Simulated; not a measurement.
Geometry optimisation, DFT PBEsol, scalar-relativistic, plane waves, PAW.

The input (input.yaml):

```yaml
crystal:
  lattice:
    - [5.488, 0.0, 0.0]
    - [0.0, 5.488, 0.0]
    - [0.0, 0.0, 20.232]
  atoms:
    - { symbol: Mn, position: [0.0, 0.0, 0.0494267], spin: 3.5 }
    - { symbol: Se, position: [0.0, 0.0, 0.1850534] }
    - { symbol: Mn, position: [0.5, 0.5, 0.0494267], spin: 3.5 }
    - { symbol: Se, position: [0.5, 0.5, 0.1850534] }
    - { symbol: Mn, position: [0.0, 0.5, 0.1850534], spin: 3.5 }
    - { symbol: Se, position: [0.0, 0.5, 0.0494267] }
    - { symbol: Mn, position: [0.5, 0.0, 0.1850534], spin: 3.5 }
    - { symbol: Se, position: [0.5, 0.0, 0.0494267] }
    - { symbol: Mn, position: [0.0, 0.0, 0.3206801], spin: 3.5 }
    - { symbol: Se, position: [0.0, 0.0, 0.4563068] }
    - { symbol: Mn, position: [0.5, 0.5, 0.3206801], spin: 3.5 }
    - { symbol: Se, position: [0.5, 0.5, 0.4563068] }
    - { symbol: Mn, position: [0.0, 0.5, 0.4563068], spin: 3.5 }
    - { symbol: Se, position: [0.0, 0.5, 0.3206801] }
    - { symbol: Mn, position: [0.5, 0.0, 0.4563068], spin: 3.5 }
    - { symbol: Se, position: [0.5, 0.0, 0.3206801] }
    - { symbol: S, position: [0.4949972, 0.726327, 0.5551601], spin: 1.0 }
    - { symbol: H, position: [0.4061029, 0.5885159, 0.6045868] }
magnetization:
  spin_polarized: true
basis:
  ecutwfc: 420.0
kpoints:
  mp_grid: { grid: [2, 2, 1] }
hamiltonian:
  xc: pbesol
scf:
  occupations: { method: fermi_dirac, width: 0.05 }
  lower_state_search: "off"
relax:
  f_tol: 0.03
  max_steps: 60
  adjacent_minimum: "off"
  constraints: [{ sites: [0, 2, 5, 7] }]
```

Launched with:

```bash
$ dft run input.yaml --threads 4 --pin off --max-ram 10240MiB --backend cpu --events-out ev --progress --plain --runs-dir out
```

Question: Where does it end, and by what steps?

Answer: The run converged. The force dipped under the threshold on the way, but the program's further checks kept it going. No Hubbard correction was used and the magnetic state wasn't searched. Limits of this set-up: coarse k mesh, slab without dipole correction. After 25 steps the energy has fallen by 2.149 eV; H18 moved furthest, 2.44 Å. Parted: Se12–S17.

| step | energy less start (eV) | largest force component (eV/Å) | accepted |
| --- | --- | --- | --- |
| 0 | 0.0000 | 1.587 | yes |
| 1 | -0.6118 | 1.418 | yes |
| 2 | -0.9397 | 1.026 | yes |
| 3 | -1.2855 | 0.737 | yes |
| 4 | -1.5630 | 0.369 | yes |
| 5 | -1.7553 | 0.471 | yes |
| 6 | -1.9011 | 0.222 | yes |
| 7 | -1.9932 | 0.209 | yes |
| 8 | -2.0735 | 0.130 | yes |
| 9 | -2.1108 | 0.072 | yes |
| 10 | -2.1273 | 0.126 | yes |
| 11 | -2.1332 | 0.045 | yes |
| 12 | -2.1345 | 0.026 | yes |
| 13 | -2.1352 | 0.015 | yes |
| 14 | -2.1355 | 0.017 | yes |
| 15 | -2.1354 | 0.208 | no |
| 16 | -2.1363 | 0.038 | yes |
| 17 | -2.1371 | 0.178 | yes |
| 18 | -2.1389 | 0.195 | yes |
| 19 | -2.1403 | 0.366 | yes |
| 20 | -2.1437 | 0.292 | yes |
| 21 | -2.1479 | 0.040 | yes |
| 22 | -2.1479 | 0.041 | yes |
| 23 | -2.1486 | 0.050 | yes |
| 24 | -2.1492 | 0.021 | yes |
| 25 | -2.1492 | 0.021 | yes |

```xyz
18
Lattice="5.4880 0.0000 0.0000 0.0000 5.4880 0.0000 0.0000 0.0000 20.2320" Properties=species:S:1:pos:R:3
Mn 0.000 0.000 1.000
Se -0.001 -0.006 3.584
Mn 2.744 2.744 1.000
Se 2.742 2.738 3.600
Mn -0.003 2.733 3.535
Se 0.000 2.744 1.000
Mn 2.745 -0.005 3.555
Se 2.744 0.000 1.000
Mn -0.001 0.000 6.211
Se 0.018 -0.009 8.779
Mn 2.738 2.733 6.141
Se 2.748 2.734 8.641
Mn 0.014 2.733 8.582
Se -0.003 2.739 6.089
Mn 2.755 -0.013 8.776
Se 2.743 -0.006 6.197
S 2.922 5.469 11.018
H 1.592 5.392 11.296
```

Whether the end is a true minimum wasn't checked by a vibrational analysis.

Run time: 5.5 min on 4 threads of Arm Neoverse V1, with other jobs on the host, peak memory 2.2 GiB.
